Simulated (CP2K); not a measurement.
# Te2 (ditellurium), step by step

Aim: a series of 8 runs (UMP2/ccGRB-D) of Te2. The setting varied is the cutoff. 

The results are computed with CP2K 2026.2.

8 further runs of the same task are left out: 8 set aside as unsound or not needed.

### Step 1. Starting point

Te2: 2 atoms, total charge 0, spin state triplet. As SMILES, `[Te]=[Te]`. Geometry: a GFN2-xTB relaxation, a rough one for these elements and not checked as a minimum.

Bond lengths: Te1–Te2 2.603 Å.

### Step 2. A single-point energy at UMP2/ccGRB-D (core potential) (run 1)

molecule.xyz reads:

```xyz
2

Te     0.000000     0.000000     0.000000
Te     0.000000     0.000000     2.602570
```

run.inp reads:

```
&FORCE_EVAL
 METHOD QUICKSTEP
 &DFT
  BASIS_SET_FILE_NAME BASIS_ccGRB_UZH
  POTENTIAL_FILE_NAME POTENTIAL_UZH
  MULTIPLICITY 3
  UKS T
  &QS
   METHOD GPW
   EPS_DEFAULT 1.0E-10
  &END QS
  &MGRID
   CUTOFF 350
   REL_CUTOFF 50
   NGRIDS 4
  &END MGRID
  &POISSON
   PERIODIC NONE
   POISSON_SOLVER WAVELET
  &END POISSON
  &SCF
   SCF_GUESS ATOMIC
   EPS_SCF 1.0E-06
   MAX_SCF 40
   &OT
    MINIMIZER DIIS
    PRECONDITIONER FULL_SINGLE_INVERSE
   &END OT
   &OUTER_SCF
    EPS_SCF 1.0E-06
    MAX_SCF 8
   &END OUTER_SCF
  &END SCF
  &XC
   &XC_FUNCTIONAL NONE
   &END XC_FUNCTIONAL
   &HF
    FRACTION 1
    &SCREENING
     EPS_SCHWARZ 1.0E-09
    &END SCREENING
    &MEMORY
     MAX_MEMORY 1750
    &END MEMORY
   &END HF
   &WF_CORRELATION
    &MP2
     METHOD DIRECT_CANONICAL
    &END MP2
    MEMORY 1500
   &END WF_CORRELATION
  &END XC
  &PRINT
   &MOMENTS
    PERIODIC F
    REFERENCE COM
    MAX_MOMENT 1
   &END MOMENTS
   &MO_CUBES
    NLUMO 3
    NHOMO -1
    WRITE_CUBE F
   &END MO_CUBES
   &HIRSHFELD OFF
   &END HIRSHFELD
  &END PRINT
 &END DFT
 &SUBSYS
  &CELL
   ABC 9.6 9.6 9.6
   PERIODIC NONE
  &END CELL
  &TOPOLOGY
   COORD_FILE_NAME molecule.xyz
   COORD_FILE_FORMAT XYZ
   &CENTER_COORDINATES
   &END CENTER_COORDINATES
  &END TOPOLOGY
  &KIND Te
   BASIS_SET ccGRB-D-q6
   POTENTIAL GTH-PBE0-q6
  &END KIND
 &END SUBSYS
&END FORCE_EVAL
&GLOBAL
 PROJECT_NAME run
 RUN_TYPE ENERGY
 PRINT_LEVEL MEDIUM
&END GLOBAL
```

Command:

```bash
$ OMP_NUM_THREADS=2 cp2k.psmp run.inp > run.out
```

What it wrote (excerpt; [...] marks lines left out):

```text
CP2K| version string:                                       CP2K version 2026.2
[...]
 GLOBAL| Method name                                                        CP2K
[...]
 GLOBAL| Run type                                                         ENERGY
[...]
 DFT| Spin unrestricted (spin-polarized) Kohn-Sham calculation               UKS
 DFT| Multiplicity                                                             3
[...]
 DFT| Charge                                                                   0
[...]
 QS| Method:                                                                 GPW
[...]
 QS| Density cutoff [a.u.]:                                                175.0
[...]
 QS| Relative density cutoff [a.u.]:                                        25.0
[...]
                             - Atoms:                                          2
[...]
                             - Spherical basis functions:                     26
[...]
 Number of electrons:                                                          7
[...]
     1 OT DIIS     0.80E-01    1.0     0.09829546       -15.4981786761 -1.55E+01
[...]
     3 OT DIIS     0.80E-01    0.5     0.00000077       -15.9134571999 -2.44E-10
  *** SCF run converged in     3 steps ***
[...]
  Overlap energy of the core charge distribution:               0.00000000967987
  Self energy of the core charge distribution:                -35.41987168971971
  Core Hamiltonian energy:                                      7.04060222399348
  Hartree energy:                                              15.58136553123263
  Exchange-correlation energy:                                  0.00000000000000
  Hartree-Fock Exchange energy:                                -3.11555327504317
  Total energy:                                               -15.91345719985690
[...]
                     Mulliken Population Analysis
 #  Atom  Element  Kind  Atomic population (alpha,beta) Net charge  Spin moment
       1     Te       1         3.500013     2.499977     0.000011     1.000036
       2     Te       1         3.499987     2.500023    -0.000011     0.999964
 # Total charge and spin        7.000000     5.000000    -0.000000     2.000000
[...]
  Dipole moment [Debye]
    X=  0.3239402E-06 Y= -0.5973522E-06 Z= -0.1682545E-03  Total=      0.0001683
[...]
 HOMO - LUMO gap [eV] :    8.201313
[...]
 ENERGY| Total FORCE_EVAL ( QS ) energy [hartree]            -16.018757932499778
[...]
```

Run time: 25 s. Hardware: 2 threads of Arm Neoverse V1, shared host; peak memory 0.81 GiB.

### Step 3. The distorted shape: the energy at UMP2/ccGRB-D (core potential) (run 2)

molecule.xyz reads:

```xyz
2

Te     0.000000     0.000000    -0.910930
Te     0.000000     0.000000     2.602570
```

mol.inp reads:

```
&global
    project mol
    run_type ENERGY
    print_level MEDIUM
&end global
&force_eval
    method QS
    &dft
        basis_set_file_name BASIS_ccGRB_UZH
        potential_file_name POTENTIAL_UZH
        charge 0
        multiplicity 3
        lsd T
        &qs
            method GPW
            eps_default 1.0E-10
        &end qs
        &mgrid
            cutoff 350
            rel_cutoff 50
            ngrids 4
        &end mgrid
        &poisson
            periodic NONE
            poisson_solver WAVELET
        &end poisson
        &scf
            scf_guess ATOMIC
            eps_scf 1.0E-06
            max_scf 40
            &ot ON
                minimizer DIIS
                preconditioner FULL_SINGLE_INVERSE
            &end ot
            &outer_scf
                eps_scf 1.0E-06
                max_scf 8
            &end outer_scf
        &end scf
        &xc
            &xc_functional NONE
            &end xc_functional
            &hf
                fraction 1
                &screening
                    eps_schwarz 1.0E-09
                    screen_on_initial_p F
                &end screening
                &interaction_potential
                    potential_type COULOMB
                &end interaction_potential
                &memory
                    max_memory 1750
                &end memory
            &end hf
            &wf_correlation
                &mp2
                    method DIRECT_CANONICAL
                &end mp2
                memory 1500
            &end wf_correlation
        &end xc
        &print
            &moments
                periodic F
                reference COM
                max_moment 1
            &end moments
            &mo_cubes
                nlumo 3
                nhomo -1
                write_cube F
            &end mo_cubes
            &hirshfeld OFF
            &end hirshfeld
        &end print
    &end dft
    &subsys
        &cell
            abc [angstrom] 10.5 10.5 10.5
            periodic NONE
        &end cell
        &topology
            coord_file_name molecule.xyz
            coord_file_format XYZ
            &center_coordinates
            &end center_coordinates
        &end topology
        &kind Te
            basis_set ccGRB-D-q6
            potential GTH-PBE0-q6
        &end kind
    &end subsys
&end force_eval
```

Command:

```bash
$ OMP_NUM_THREADS=2 cp2k.psmp -i mol.inp -o mol.out
```

What it wrote (excerpt; [...] marks lines left out):

```text
CP2K| version string:                                       CP2K version 2026.2
[...]
 GLOBAL| Method name                                                        CP2K
[...]
 GLOBAL| Run type                                                         ENERGY
[...]
 DFT| Spin unrestricted (spin-polarized) Kohn-Sham calculation               UKS
 DFT| Multiplicity                                                             3
[...]
 DFT| Charge                                                                   0
[...]
 QS| Method:                                                                 GPW
[...]
 QS| Density cutoff [a.u.]:                                                175.0
[...]
 QS| Relative density cutoff [a.u.]:                                        25.0
[...]
                             - Atoms:                                          2
[...]
                             - Spherical basis functions:                     26
[...]
 Number of electrons:                                                          7
[...]
     1 OT DIIS     0.80E-01    1.0     0.09789188       -15.4364687985 -1.54E+01
[...]
    18 OT DIIS     0.80E-01    0.5     0.00000089       -15.8954484452 -3.13E-09
  *** SCF run converged in    18 steps ***
[...]
  Overlap energy of the core charge distribution:               0.00000000000000
  Self energy of the core charge distribution:                -35.41987168971971
  Core Hamiltonian energy:                                      6.96756176709152
  Hartree energy:                                              15.68733149760808
  Exchange-correlation energy:                                  0.00000000000000
  Hartree-Fock Exchange energy:                                -3.13047002022620
  Total energy:                                               -15.89544844524631
[...]
                     Mulliken Population Analysis
 #  Atom  Element  Kind  Atomic population (alpha,beta) Net charge  Spin moment
       1     Te       1         3.059291     2.937985     0.002724     0.121306
       2     Te       1         3.940709     2.062015    -0.002724     1.878694
 # Total charge and spin        7.000000     5.000000    -0.000000     2.000000
[...]
  Dipole moment [Debye]
    X=  0.5185404E-05 Y=  0.5209504E-05 Z=  0.1116841E-01  Total=      0.0111684
[...]
 HOMO - LUMO gap [eV] :    7.687920
[...]
 ENERGY| Total FORCE_EVAL ( QS ) energy [hartree]            -15.964686664305447
[...]
```

Wall time 74 s (2 threads of Arm Neoverse V1, shared host); peak memory 0.82 GiB.

Run 3 isn't shown in full; the table further down has it.

### Step 4. The distorted shape: the energy at UMP2/ccGRB-D (core potential) (run 4)

molecule.xyz is that of step 3.

calc.inp reads:

```
&GLOBAL
 PROJECT_NAME calc
 RUN_TYPE ENERGY
 PRINT_LEVEL MEDIUM
&END GLOBAL
&FORCE_EVAL
 METHOD QS
 &DFT
  BASIS_SET_FILE_NAME BASIS_ccGRB_UZH
  POTENTIAL_FILE_NAME POTENTIAL_UZH
  CHARGE 0
  MULTIPLICITY 3
  UNRESTRICTED_KOHN_SHAM T
  &QS
   METHOD GPW
   EPS_DEFAULT 1.0E-10
  &END QS
  &MGRID
   CUTOFF 450
   REL_CUTOFF 50
   NGRIDS 4
  &END MGRID
  ! no periodic images
  &POISSON
   PERIODIC NONE
   POISSON_SOLVER WAVELET
  &END POISSON
  ! self-consistent field
  &SCF
   SCF_GUESS ATOMIC
   EPS_SCF 1.0E-06
   MAX_SCF 40
   &OT ON
    MINIMIZER DIIS
    PRECONDITIONER FULL_SINGLE_INVERSE
   &END OT
   &OUTER_SCF
    EPS_SCF 1.0E-06
    MAX_SCF 8
   &END OUTER_SCF
  &END SCF
  &XC
   &XC_FUNCTIONAL NONE
   &END XC_FUNCTIONAL
   &HF
    FRACTION 1
    &SCREENING
     EPS_SCHWARZ 1.0E-09
     SCREEN_ON_INITIAL_P F
    &END SCREENING
    &INTERACTION_POTENTIAL
     POTENTIAL_TYPE COULOMB
    &END INTERACTION_POTENTIAL
    &MEMORY
     MAX_MEMORY 1750
    &END MEMORY
   &END HF
   &WF_CORRELATION
    &MP2
     METHOD DIRECT_CANONICAL
    &END MP2
    MEMORY 1500
   &END WF_CORRELATION
  &END XC
  ! extra output
  &PRINT
   &MOMENTS
    PERIODIC F
    REFERENCE COM
    MAX_MOMENT 1
   &END MOMENTS
   &MO_CUBES
    NLUMO 3
    NHOMO -1
    WRITE_CUBE F
   &END MO_CUBES
   &HIRSHFELD OFF
   &END HIRSHFELD
  &END PRINT
 &END DFT
 ! atoms, cell and kinds
 &SUBSYS
  &CELL
   ABC [angstrom] 10.5 10.5 10.5
   PERIODIC NONE
  &END CELL
  &TOPOLOGY
   COORD_FILE_NAME molecule.xyz
   COORD_FILE_FORMAT XYZ
   &CENTER_COORDINATES
   &END CENTER_COORDINATES
  &END TOPOLOGY
  &KIND Te
   BASIS_SET ccGRB-D-q6
   POTENTIAL GTH-PBE0-q6
  &END KIND
 &END SUBSYS
&END FORCE_EVAL
```

Command:

```bash
$ OMP_NUM_THREADS=2 cp2k.psmp -i calc.inp > calc.out 2>&1
```

What it wrote (excerpt; [...] marks lines left out):

```text
CP2K| version string:                                       CP2K version 2026.2
[...]
 GLOBAL| Method name                                                        CP2K
[...]
 GLOBAL| Run type                                                         ENERGY
[...]
 DFT| Spin unrestricted (spin-polarized) Kohn-Sham calculation               UKS
 DFT| Multiplicity                                                             3
[...]
 DFT| Charge                                                                   0
[...]
 QS| Method:                                                                 GPW
[...]
 QS| Density cutoff [a.u.]:                                                225.0
[...]
 QS| Relative density cutoff [a.u.]:                                        25.0
[...]
                             - Atoms:                                          2
[...]
                             - Spherical basis functions:                     26
[...]
 Number of electrons:                                                          7
[...]
     1 OT DIIS     0.80E-01    1.5     0.09789188       -15.4364690071 -1.54E+01
[...]
    28 OT DIIS     0.80E-01    1.2     0.00000093       -15.8954484487 -2.41E-09
  *** SCF run converged in    28 steps ***
[...]
  Overlap energy of the core charge distribution:               0.00000000000000
  Self energy of the core charge distribution:                -35.41987168971971
  Core Hamiltonian energy:                                      6.96756105164062
  Hartree energy:                                              15.68733175003581
  Exchange-correlation energy:                                  0.00000000000000
  Hartree-Fock Exchange energy:                                -3.13046956070515
  Total energy:                                               -15.89544844874843
[...]
                     Mulliken Population Analysis
 #  Atom  Element  Kind  Atomic population (alpha,beta) Net charge  Spin moment
       1     Te       1         3.059293     2.937985     0.002722     0.121308
       2     Te       1         3.940707     2.062015    -0.002722     1.878692
 # Total charge and spin        7.000000     5.000000    -0.000000     2.000000
[...]
  Dipole moment [Debye]
    X= -0.1262020E-03 Y= -0.3346163E-04 Z=  0.1120736E-01  Total=      0.0112081
[...]
 HOMO - LUMO gap [eV] :    7.687898
[...]
 ENERGY| Total FORCE_EVAL ( QS ) energy [hartree]            -15.964686779691444
[...]
```

Wall time 2.3 min (2 threads of Arm Neoverse V1, shared host); peak memory 0.99 GiB.

Runs 5 to 7 aren't shown in full; the table further down has their settings and results.

### Step 5. The distorted shape: a single-point energy at UMP2/ccGRB-D (core potential) (run 8)

molecule.xyz is that of step 4.

calc.inp reads:

```
&GLOBAL
  PROJECT_NAME calc
  RUN_TYPE ENERGY
  PRINT_LEVEL MEDIUM
&END GLOBAL

&FORCE_EVAL
  METHOD Quickstep
  &DFT
    BASIS_SET_FILE_NAME BASIS_ccGRB_UZH
    POTENTIAL_FILE_NAME POTENTIAL_UZH
    MULTIPLICITY 3
    SPIN_POLARIZED T
    &QS
      METHOD GPW
      EPS_DEFAULT 1.0E-10
    &END QS
    &MGRID
      CUTOFF 800
      REL_CUTOFF 50
      NGRIDS 4
    &END MGRID
    ! isolated system
    &POISSON
      PERIODIC NONE
      POISSON_SOLVER WAVELET
    &END POISSON
    ! self-consistent field
    &SCF
      SCF_GUESS ATOMIC
      EPS_SCF 1.0E-06
      MAX_SCF 40
      &OT
        MINIMIZER DIIS
        PRECONDITIONER FULL_SINGLE_INVERSE
      &END OT
      &OUTER_SCF
        EPS_SCF 1.0E-06
        MAX_SCF 8
      &END OUTER_SCF
    &END SCF
    ! functional
    &XC
      &XC_FUNCTIONAL NONE
      &END XC_FUNCTIONAL
      &HF
        FRACTION 1
        &SCREENING
          EPS_SCHWARZ 1.0E-09
        &END SCREENING
        &MEMORY
          MAX_MEMORY 1750
        &END MEMORY
      &END HF
      ! correlation from orbitals
      &WF_CORRELATION
        &MP2
          METHOD DIRECT_CANONICAL
        &END MP2
        MEMORY 1500
      &END WF_CORRELATION
    &END XC
    &PRINT
      &MOMENTS
        PERIODIC F
        REFERENCE COM
        MAX_MOMENT 1
      &END MOMENTS
      &MO_CUBES
        NLUMO 3
        NHOMO -1
        WRITE_CUBE F
      &END MO_CUBES
      &HIRSHFELD OFF
      &END HIRSHFELD
    &END PRINT
  &END DFT
  &SUBSYS
    &CELL
      ABC 10.5 10.5 10.5
      PERIODIC NONE
    &END CELL
    &TOPOLOGY
      COORD_FILE_NAME molecule.xyz
      COORD_FILE_FORMAT XYZ
      &CENTER_COORDINATES
      &END CENTER_COORDINATES
    &END TOPOLOGY
    &KIND Te
      BASIS_SET ccGRB-D-q6
      POTENTIAL GTH-PBE0-q6
    &END KIND
  &END SUBSYS
&END FORCE_EVAL
```

Command:

```bash
$ OMP_NUM_THREADS=2 cp2k.psmp -i calc.inp > calc.out 2>&1
```

What it wrote (excerpt; [...] marks lines left out):

```text
CP2K| version string:                                       CP2K version 2026.2
[...]
 GLOBAL| Method name                                                        CP2K
[...]
 GLOBAL| Run type                                                         ENERGY
[...]
 DFT| Spin unrestricted (spin-polarized) Kohn-Sham calculation               UKS
 DFT| Multiplicity                                                             3
[...]
 DFT| Charge                                                                   0
[...]
 QS| Method:                                                                 GPW
[...]
 QS| Density cutoff [a.u.]:                                                400.0
[...]
 QS| Relative density cutoff [a.u.]:                                        25.0
[...]
                             - Atoms:                                          2
[...]
                             - Spherical basis functions:                     26
[...]
 Number of electrons:                                                          7
[...]
     1 OT DIIS     0.80E-01    3.5     0.09789190       -15.4364694206 -1.54E+01
[...]
     4 OT DIIS     0.80E-01    3.0     0.00000098       -15.8954484486 -4.77E-10
  *** SCF run converged in     4 steps ***
[...]
  Overlap energy of the core charge distribution:               0.00000000000000
  Self energy of the core charge distribution:                -35.41987168971971
  Core Hamiltonian energy:                                      6.96756085807130
  Hartree energy:                                              15.68733184304027
  Exchange-correlation energy:                                  0.00000000000000
  Hartree-Fock Exchange energy:                                -3.13046946001707
  Total energy:                                               -15.89544844862521
[...]
                     Mulliken Population Analysis
 #  Atom  Element  Kind  Atomic population (alpha,beta) Net charge  Spin moment
       1     Te       1         3.059291     2.937989     0.002721     0.121302
       2     Te       1         3.940709     2.062011    -0.002721     1.878698
 # Total charge and spin        7.000000     5.000000    -0.000000     2.000000
[...]
  Dipole moment [Debye]
    X=  0.1629859E-05 Y=  0.1070877E-03 Z=  0.1126910E-01  Total=      0.0112696
[...]
 HOMO - LUMO gap [eV] :    7.687881
[...]
 ENERGY| Total FORCE_EVAL ( QS ) energy [hartree]            -15.964686763188125
[...]
```

Wall time 6.3 min (2 threads of Arm Neoverse V1, shared host); peak memory 2 GiB.

### Step 6. Overview of the runs

| run | cutoff | cell | partner | energy (Eh) | dipole moment (D) | HOMO energy (eV) | LUMO energy (eV) | wall time |
| --- | --- | --- | --- | --- | --- | --- | --- | --- |
| 1 | 350 | (9.6, 9.6, 9.6) | base | -16.018758 | 0.00 | -8.73 | -0.52 | 25 s |
| 2 | 350 | (10.5, 10.5, 10.5) | Te1–Te2 3.51 Å | -15.964687 | 0.01 | -8.27 | -0.58 | 74 s |
| 3 | 450 | (9.6, 9.6, 9.6) | base | -16.018758 | 0.00 | -8.73 | -0.52 | 43 s |
| 4 | 450 | (10.5, 10.5, 10.5) | Te1–Te2 3.51 Å | -15.964687 | 0.01 | -8.27 | -0.58 | 2.3 min |
| 5 | 600 | (9.6, 9.6, 9.6) | base | -16.018758 | 0.00 | -8.73 | -0.52 | 68 s |
| 6 | 600 | (10.5, 10.5, 10.5) | Te1–Te2 3.51 Å | -15.964687 | 0.01 | -8.27 | -0.58 | 4.1 min |
| 7 | 800 | (9.6, 9.6, 9.6) | base | -16.018758 | 0.00 | -8.73 | -0.52 | 2.2 min |
| 8 | 800 | (10.5, 10.5, 10.5) | Te1–Te2 3.51 Å | -15.964687 | 0.01 | -8.27 | -0.58 | 6.3 min |

Convergence of the total energy of triplet Te2 with the cutoff, against the last point:

| cutoff | from the last (mEh) | wall time |
| --- | --- | --- |
| 350 Ry | +0.000 | 25 s |
| 450 Ry | +0.000 | 43 s |
| 600 Ry | -0.000 | 68 s |
| 800 Ry | +0.000 | 2.2 min |

Convergence of the dipole moment (of the density that the program reports) of triplet Te2 with the cutoff, against the last point:

| cutoff | from the last (D) | wall time |
| --- | --- | --- |
| 350 Ry | +0.0000 | 25 s |
| 450 Ry | +0.0000 | 43 s |
| 600 Ry | +0.0000 | 68 s |
| 800 Ry | +0.0000 | 2.2 min |

### Step 7. What came out

| quantity | value |
| --- | --- |
| distorted shape, run 8: total energy | -15.96469 Eh |
| distorted shape, run 8: dipole moment (of the density that the program reports) | 0.01 D |
| distorted shape, run 8: HOMO energy (Hartree–Fock orbitals) (highest over α and β) | -8.27 eV |
| distorted shape, run 8: LUMO energy (Hartree–Fock orbitals) (lowest over α and β) | -0.58 eV |
| distorted shape, run 8: correlation energy | -69.2 mEh |
| distorted shape, run 8: ⟨S²⟩ of the reference determinant | 2.779 |
| energy change with the Te1–Te2 bond stretched from 2.603 to 3.514 Å (run 1, cutoff 350) | 1.471 eV |
| energy change with the Te1–Te2 bond stretched from 2.603 to 3.514 Å (run 3, cutoff 450) | 1.471 eV |
| energy change with the Te1–Te2 bond stretched from 2.603 to 3.514 Å (run 5, cutoff 600) | 1.471 eV |
| energy change with the Te1–Te2 bond stretched from 2.603 to 3.514 Å (run 7, cutoff 800) | 1.471 eV |

In words: With the Te1–Te2 bond stretched from 2.603 to 3.514 Å the energy rises by 1.47 eV (34 kcal/mol). The first shape isn't relaxed at this level, so the change isn't measured from a minimum. With the Te1–Te2 bond stretched from 2.603 to 3.514 Å the energy rises by 1.47 eV (142 kJ/mol). Spin contamination of the reference: run 8 ⟨S²⟩ = 2.78, run 2 ⟨S²⟩ = 2.78, run 6 ⟨S²⟩ = 2.78, run 4 ⟨S²⟩ = 2.78. Where it is this large, the reference is a mixture of spin states, and values that rest on it are in doubt. All runs together took 18 min, the longest 6.3 min.
